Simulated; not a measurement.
# Alloy of ZnO and CdO (78 of 96 Zn sites exchanged), 192 atoms, part 2 of 2

PAW. The steps go on from the part before.

### 3 HSE06 on the final geometry

File in.yaml:

```yaml
crystal:
  lattice:
    - [14.119403, 0.000000, 0.000000]
    - [0.000000, 18.419832, 0.000000]
    - [0.000000, 0.000000, 11.191978]
  atoms:
    - { symbol: Cd, position: [0.129295, 0.058780, 0.242675] }
    - { symbol: Cd, position: [0.126949, 0.055495, 0.750553] }
    - { symbol: Cd, position: [0.004482, 0.229936, 0.241788] }
    - { symbol: Cd, position: [0.001347, 0.228988, 0.752749] }
    - { symbol: Cd, position: [0.375656, 0.058288, 0.243822] }
    - { symbol: Cd, position: [0.376585, 0.056394, 0.750746] }
    - { symbol: Cd, position: [0.253434, 0.225014, 0.750554] }
    - { symbol: Cd, position: [0.130436, 0.391498, 0.242843] }
    - { symbol: Cd, position: [0.128565, 0.392923, 0.750546] }
    - { symbol: Cd, position: [0.004215, 0.552790, 0.245469] }
    - { symbol: Cd, position: [0.620679, 0.057638, 0.248931] }
    - { symbol: Cd, position: [0.623029, 0.058482, 0.744832] }
    - { symbol: Cd, position: [0.494669, 0.232094, 0.241758] }
    - { symbol: Cd, position: [0.374535, 0.390237, 0.741162] }
    - { symbol: Cd, position: [0.244813, 0.553878, 0.742098] }
    - { symbol: Cd, position: [0.132699, 0.709782, 0.247030] }
    - { symbol: Cd, position: [0.125876, 0.712544, 0.749910] }
    - { symbol: Cd, position: [0.005509, 0.886496, 0.243373] }
    - { symbol: Cd, position: [0.003795, 0.885017, 0.752599] }
    - { symbol: Cd, position: [0.875932, 0.057257, 0.248004] }
    - { symbol: Cd, position: [0.875863, 0.056976, 0.745297] }
    - { symbol: Cd, position: [0.745188, 0.231227, 0.241400] }
    - { symbol: Cd, position: [0.746540, 0.226894, 0.754234] }
    - { symbol: Cd, position: [0.625455, 0.390031, 0.751214] }
    - { symbol: Cd, position: [0.495250, 0.552250, 0.248748] }
    - { symbol: Cd, position: [0.502937, 0.555543, 0.744366] }
    - { symbol: Cd, position: [0.375148, 0.719093, 0.743620] }
    - { symbol: Cd, position: [0.251976, 0.885424, 0.238108] }
    - { symbol: Cd, position: [0.250801, 0.887868, 0.758841] }
    - { symbol: Cd, position: [0.874254, 0.397363, 0.744667] }
    - { symbol: Cd, position: [0.748593, 0.551880, 0.249120] }
    - { symbol: Cd, position: [0.617743, 0.715534, 0.257959] }
    - { symbol: Cd, position: [0.623268, 0.717997, 0.736954] }
    - { symbol: Cd, position: [0.494002, 0.882773, 0.247232] }
    - { symbol: Cd, position: [0.497363, 0.884164, 0.749583] }
    - { symbol: Cd, position: [0.875432, 0.716793, 0.245386] }
    - { symbol: Cd, position: [0.875014, 0.715411, 0.746499] }
    - { symbol: Cd, position: [0.749248, 0.887731, 0.245007] }
    - { symbol: Cd, position: [0.749459, 0.887675, 0.749381] }
    - { symbol: Cd, position: [0.002059, 0.115491, 0.497941] }
    - { symbol: Cd, position: [0.005232, 0.113992, 0.995372] }
    - { symbol: Cd, position: [0.252627, 0.114845, 0.491467] }
    - { symbol: Cd, position: [0.249849, 0.111930, 0.001336] }
    - { symbol: Cd, position: [0.129784, 0.283359, 0.492888] }
    - { symbol: Cd, position: [0.004439, 0.447856, 0.497238] }
    - { symbol: Cd, position: [0.004078, 0.446010, 0.997613] }
    - { symbol: Cd, position: [0.497149, 0.116659, 0.505323] }
    - { symbol: Cd, position: [0.498030, 0.116292, 0.990202] }
    - { symbol: Cd, position: [0.371673, 0.285340, 0.495739] }
    - { symbol: Cd, position: [0.373476, 0.280047, 0.001209] }
    - { symbol: Cd, position: [0.249246, 0.446452, 0.004968] }
    - { symbol: Cd, position: [0.006385, 0.770176, 0.495164] }
    - { symbol: Cd, position: [0.005729, 0.775175, 0.998800] }
    - { symbol: Cd, position: [0.749325, 0.113161, 0.494179] }
    - { symbol: Cd, position: [0.748733, 0.115259, 0.999626] }
    - { symbol: Cd, position: [0.621699, 0.280249, 0.500822] }
    - { symbol: Cd, position: [0.498673, 0.445645, 0.486222] }
    - { symbol: Cd, position: [0.499144, 0.441645, 0.007293] }
    - { symbol: Cd, position: [0.371746, 0.608873, 0.486595] }
    - { symbol: Cd, position: [0.367633, 0.609746, 0.008685] }
    - { symbol: Cd, position: [0.253093, 0.773219, 0.495227] }
    - { symbol: Cd, position: [0.249145, 0.777952, 0.000855] }
    - { symbol: Cd, position: [0.127730, 0.943810, 0.496598] }
    - { symbol: Cd, position: [0.874175, 0.284138, 0.493400] }
    - { symbol: Cd, position: [0.876164, 0.282069, 0.001060] }
    - { symbol: Cd, position: [0.744840, 0.447891, 0.489798] }
    - { symbol: Cd, position: [0.747233, 0.443916, 0.005430] }
    - { symbol: Cd, position: [0.624613, 0.610274, 0.989309] }
    - { symbol: Cd, position: [0.495132, 0.777950, 0.001683] }
    - { symbol: Cd, position: [0.377166, 0.939754, 0.495909] }
    - { symbol: Cd, position: [0.875774, 0.606357, 0.507567] }
    - { symbol: Cd, position: [0.879020, 0.605247, 0.984220] }
    - { symbol: Cd, position: [0.745635, 0.772910, 0.493557] }
    - { symbol: Cd, position: [0.747992, 0.775809, 0.999379] }
    - { symbol: Cd, position: [0.620475, 0.940741, 0.496848] }
    - { symbol: Cd, position: [0.618294, 0.944441, 0.997586] }
    - { symbol: Cd, position: [0.877911, 0.941030, 0.497978] }
    - { symbol: Cd, position: [0.881511, 0.945080, 0.995030] }
    - { symbol: Zn, position: [0.251482, 0.229105, 0.244922] }
    - { symbol: Zn, position: [0.002328, 0.555188, 0.748717] }
    - { symbol: Zn, position: [0.500293, 0.227454, 0.754640] }
    - { symbol: Zn, position: [0.371977, 0.392238, 0.253125] }
    - { symbol: Zn, position: [0.249338, 0.554103, 0.253674] }
    - { symbol: Zn, position: [0.623130, 0.387965, 0.244612] }
    - { symbol: Zn, position: [0.374053, 0.717571, 0.254393] }
    - { symbol: Zn, position: [0.872318, 0.391784, 0.250103] }
    - { symbol: Zn, position: [0.751027, 0.553202, 0.744746] }
    - { symbol: Zn, position: [0.129465, 0.278741, 0.002593] }
    - { symbol: Zn, position: [0.249090, 0.449661, 0.489335] }
    - { symbol: Zn, position: [0.126008, 0.604841, 0.498137] }
    - { symbol: Zn, position: [0.127357, 0.606878, 0.997768] }
    - { symbol: Zn, position: [0.621513, 0.280782, 0.997898] }
    - { symbol: Zn, position: [0.130177, 0.944969, 0.001465] }
    - { symbol: Zn, position: [0.624390, 0.610184, 0.503922] }
    - { symbol: Zn, position: [0.498161, 0.771300, 0.495248] }
    - { symbol: Zn, position: [0.371249, 0.946060, 0.000931] }
    - { symbol: O, position: [0.001009, 0.116145, 0.191132] }
    - { symbol: O, position: [0.002705, 0.116323, 0.695210] }
    - { symbol: O, position: [0.253137, 0.126111, 0.196834] }
    - { symbol: O, position: [0.251389, 0.113597, 0.688256] }
    - { symbol: O, position: [0.137949, 0.278891, 0.180277] }
    - { symbol: O, position: [0.128481, 0.281730, 0.687346] }
    - { symbol: O, position: [0.991220, 0.438209, 0.194171] }
    - { symbol: O, position: [0.003437, 0.453774, 0.694323] }
    - { symbol: O, position: [0.499272, 0.119304, 0.185965] }
    - { symbol: O, position: [0.498140, 0.124690, 0.703289] }
    - { symbol: O, position: [0.362301, 0.290141, 0.198196] }
    - { symbol: O, position: [0.385631, 0.275263, 0.692252] }
    - { symbol: O, position: [0.262689, 0.452125, 0.200162] }
    - { symbol: O, position: [0.251124, 0.444675, 0.666396] }
    - { symbol: O, position: [0.136851, 0.598344, 0.175166] }
    - { symbol: O, position: [0.113149, 0.603297, 0.675156] }
    - { symbol: O, position: [0.006917, 0.771317, 0.195577] }
    - { symbol: O, position: [0.001710, 0.773203, 0.692581] }
    - { symbol: O, position: [0.748455, 0.115923, 0.196102] }
    - { symbol: O, position: [0.750138, 0.115662, 0.691116] }
    - { symbol: O, position: [0.619976, 0.289449, 0.175325] }
    - { symbol: O, position: [0.614354, 0.276646, 0.695380] }
    - { symbol: O, position: [0.497752, 0.435132, 0.205495] }
    - { symbol: O, position: [0.501716, 0.444382, 0.681361] }
    - { symbol: O, position: [0.363489, 0.612489, 0.208366] }
    - { symbol: O, position: [0.373393, 0.607623, 0.682739] }
    - { symbol: O, position: [0.260874, 0.769159, 0.197522] }
    - { symbol: O, position: [0.246950, 0.776783, 0.692170] }
    - { symbol: O, position: [0.128524, 0.946660, 0.178146] }
    - { symbol: O, position: [0.127102, 0.943948, 0.691259] }
    - { symbol: O, position: [0.875429, 0.290076, 0.197688] }
    - { symbol: O, position: [0.872923, 0.283405, 0.691090] }
    - { symbol: O, position: [0.746839, 0.435427, 0.202416] }
    - { symbol: O, position: [0.746442, 0.452563, 0.686276] }
    - { symbol: O, position: [0.621950, 0.606098, 0.183892] }
    - { symbol: O, position: [0.637530, 0.604236, 0.682302] }
    - { symbol: O, position: [0.487888, 0.767796, 0.196017] }
    - { symbol: O, position: [0.498419, 0.775441, 0.672591] }
    - { symbol: O, position: [0.375733, 0.946688, 0.177737] }
    - { symbol: O, position: [0.374249, 0.944890, 0.690671] }
    - { symbol: O, position: [0.875443, 0.604653, 0.180913] }
    - { symbol: O, position: [0.876521, 0.598094, 0.705953] }
    - { symbol: O, position: [0.744386, 0.772658, 0.196556] }
    - { symbol: O, position: [0.751674, 0.775713, 0.690251] }
    - { symbol: O, position: [0.619562, 0.943744, 0.194538] }
    - { symbol: O, position: [0.621961, 0.944808, 0.693991] }
    - { symbol: O, position: [0.877193, 0.943950, 0.191448] }
    - { symbol: O, position: [0.877967, 0.943346, 0.695324] }
    - { symbol: O, position: [0.126169, 0.055867, 0.438326] }
    - { symbol: O, position: [0.127499, 0.046624, 0.947745] }
    - { symbol: O, position: [0.001610, 0.227628, 0.438223] }
    - { symbol: O, position: [0.010992, 0.230106, 0.951045] }
    - { symbol: O, position: [0.378031, 0.052689, 0.440057] }
    - { symbol: O, position: [0.373914, 0.048388, 0.948049] }
    - { symbol: O, position: [0.251712, 0.225456, 0.421871] }
    - { symbol: O, position: [0.242328, 0.225653, 0.946016] }
    - { symbol: O, position: [0.135205, 0.396873, 0.438384] }
    - { symbol: O, position: [0.128023, 0.380703, 0.947564] }
    - { symbol: O, position: [0.007982, 0.561228, 0.439534] }
    - { symbol: O, position: [0.015172, 0.557809, 0.927469] }
    - { symbol: O, position: [0.620400, 0.054764, 0.446131] }
    - { symbol: O, position: [0.624345, 0.056575, 0.940956] }
    - { symbol: O, position: [0.495820, 0.226160, 0.435809] }
    - { symbol: O, position: [0.506295, 0.230943, 0.934215] }
    - { symbol: O, position: [0.363159, 0.398064, 0.430511] }
    - { symbol: O, position: [0.372520, 0.391003, 0.935784] }
    - { symbol: O, position: [0.239594, 0.552577, 0.432946] }
    - { symbol: O, position: [0.240586, 0.557106, 0.937305] }
    - { symbol: O, position: [0.131286, 0.706379, 0.444227] }
    - { symbol: O, position: [0.128740, 0.709601, 0.947621] }
    - { symbol: O, position: [0.003578, 0.883089, 0.439297] }
    - { symbol: O, position: [0.016295, 0.890492, 0.950387] }
    - { symbol: O, position: [0.876820, 0.054595, 0.444723] }
    - { symbol: O, position: [0.876019, 0.058910, 0.942283] }
    - { symbol: O, position: [0.748235, 0.225800, 0.437690] }
    - { symbol: O, position: [0.740476, 0.230979, 0.952038] }
    - { symbol: O, position: [0.623471, 0.388362, 0.420973] }
    - { symbol: O, position: [0.623655, 0.382735, 0.945797] }
    - { symbol: O, position: [0.510203, 0.561119, 0.444819] }
    - { symbol: O, position: [0.493893, 0.553430, 0.942085] }
    - { symbol: O, position: [0.384443, 0.722685, 0.431363] }
    - { symbol: O, position: [0.372453, 0.719232, 0.937589] }
    - { symbol: O, position: [0.250686, 0.884649, 0.433479] }
    - { symbol: O, position: [0.250724, 0.894952, 0.957005] }
    - { symbol: O, position: [0.875991, 0.396610, 0.427728] }
    - { symbol: O, position: [0.875348, 0.393491, 0.938951] }
    - { symbol: O, position: [0.740312, 0.563703, 0.443698] }
    - { symbol: O, position: [0.748678, 0.552299, 0.922415] }
    - { symbol: O, position: [0.613462, 0.713984, 0.455588] }
    - { symbol: O, position: [0.620282, 0.723330, 0.933357] }
    - { symbol: O, position: [0.499960, 0.873529, 0.443300] }
    - { symbol: O, position: [0.484296, 0.891814, 0.946240] }
    - { symbol: O, position: [0.874851, 0.717557, 0.441824] }
    - { symbol: O, position: [0.876539, 0.721167, 0.943332] }
    - { symbol: O, position: [0.749337, 0.886164, 0.441479] }
    - { symbol: O, position: [0.749840, 0.889673, 0.946658] }
kpoints:
  mp_grid: { grid: [1, 1, 1] }
hamiltonian:
  xc: hse06
scf:
  occupations: { method: fermi_dirac, width: 0.01 }
output:
  forces: true
  eigenvalues: true
  populations: true
  eigenstates: { kpoints: [[0, 0, 0]], e_range: [-6.0, 6.0], localisation: true }
```

Command:

```sh
dft run in.yaml --threads 8 --pin off --max-ram 118750MiB --runs-dir r --events-out ev --progress --plain --backend cuda --devices 0, --max-vram 170GiB
```

From the report of the run (the log itself wasn't saved):

| item | value |
| --- | --- |
| plane waves | 56887 |
| k points | 1 |
| bands | 1412 |
| electrons | 2352 |
| SCF iterations | 48 |
| outer exchange loops | 3 |
| free energy (eV) | -758295.5517 |
| E at zero smearing (eV) | -758295.5517 |
| Fermi energy (eV) | 8.577 |
| largest force (eV/Å) | 0.183 on atom 183 |

Run time: 5.8 min. Hardware: 1 × NVIDIA GB200 with 8 threads of Arm Neoverse-V2, shared host; peak host memory 17 GiB.

The semilocal start had a very small gap; under exact exchange a lower state may exist.

Top filled level 7.947 eV, lowest empty level 9.206 eV: 1.26 eV apart at the Γ point alone.

Frontier states and how far they spread:

| level (eV) | spin | filling | atoms sharing it | main element | its share | largest atom |
| --- | --- | --- | --- | --- | --- | --- |
| -0.31 | both | 2.00 | 92.1 | O | 0.81 | – |
| -0.29 | both | 2.00 | 90.7 | O | 0.81 | – |
| -0.20 | both | 2.00 | 94.3 | O | 0.79 | – |
| -0.19 | both | 2.00 | 90.7 | O | 0.79 | – |
| -0.14 | both | 2.00 | 129.7 | O | 0.81 | – |
| -0.01 | both | 2.00 | 137.3 | O | 0.79 | – |
| 0.00 | both | 2.00 | 120.8 | O | 0.79 | – |
| 1.26 | both | 0.00 | 185.0 | Cd | 0.50 | – |

The largest force by HSE06 is 0.18 eV/Å, on O183: the geometry is not this level's minimum.

### 4 Outcome

The summary covers parts 1 to 2. Changes of volume or cell count from the first structure of part 1.

```
             level           time   k points  top filled to lowest empty (eV)
PBEsol, relaxation     10 s (GPU)  (½, ½, ½)                             1.69
             HSE06  5.8 min (GPU)          Γ                             1.26
```

```
     quantity                                                                         value
   relaxation                                             5 recorded steps, 12.16 eV gained
largest shift                                                                 0.36 Å (O111)
 relaxed cell  a = 14.119 Å, b = 18.420 Å, c = 11.192 Å, α = 90.00°, β = 90.00°, γ = 90.00°
   mean bonds                                                      Cd–O 2.187, O–Zn 1.985 Å
```

**What this shows.** Relaxation gains 12.16 eV, with shifts up to 0.36 Å (O111), while the volume changes by -0.3 %. The mean lengths of the listed bonds run from O–Zn 1.99 Å to Cd–O 2.19 Å. Rows on different k points differ by sampling as well as by level. With one k point the spacing samples only the states that fold onto it, so it can exceed the gap over the zone.
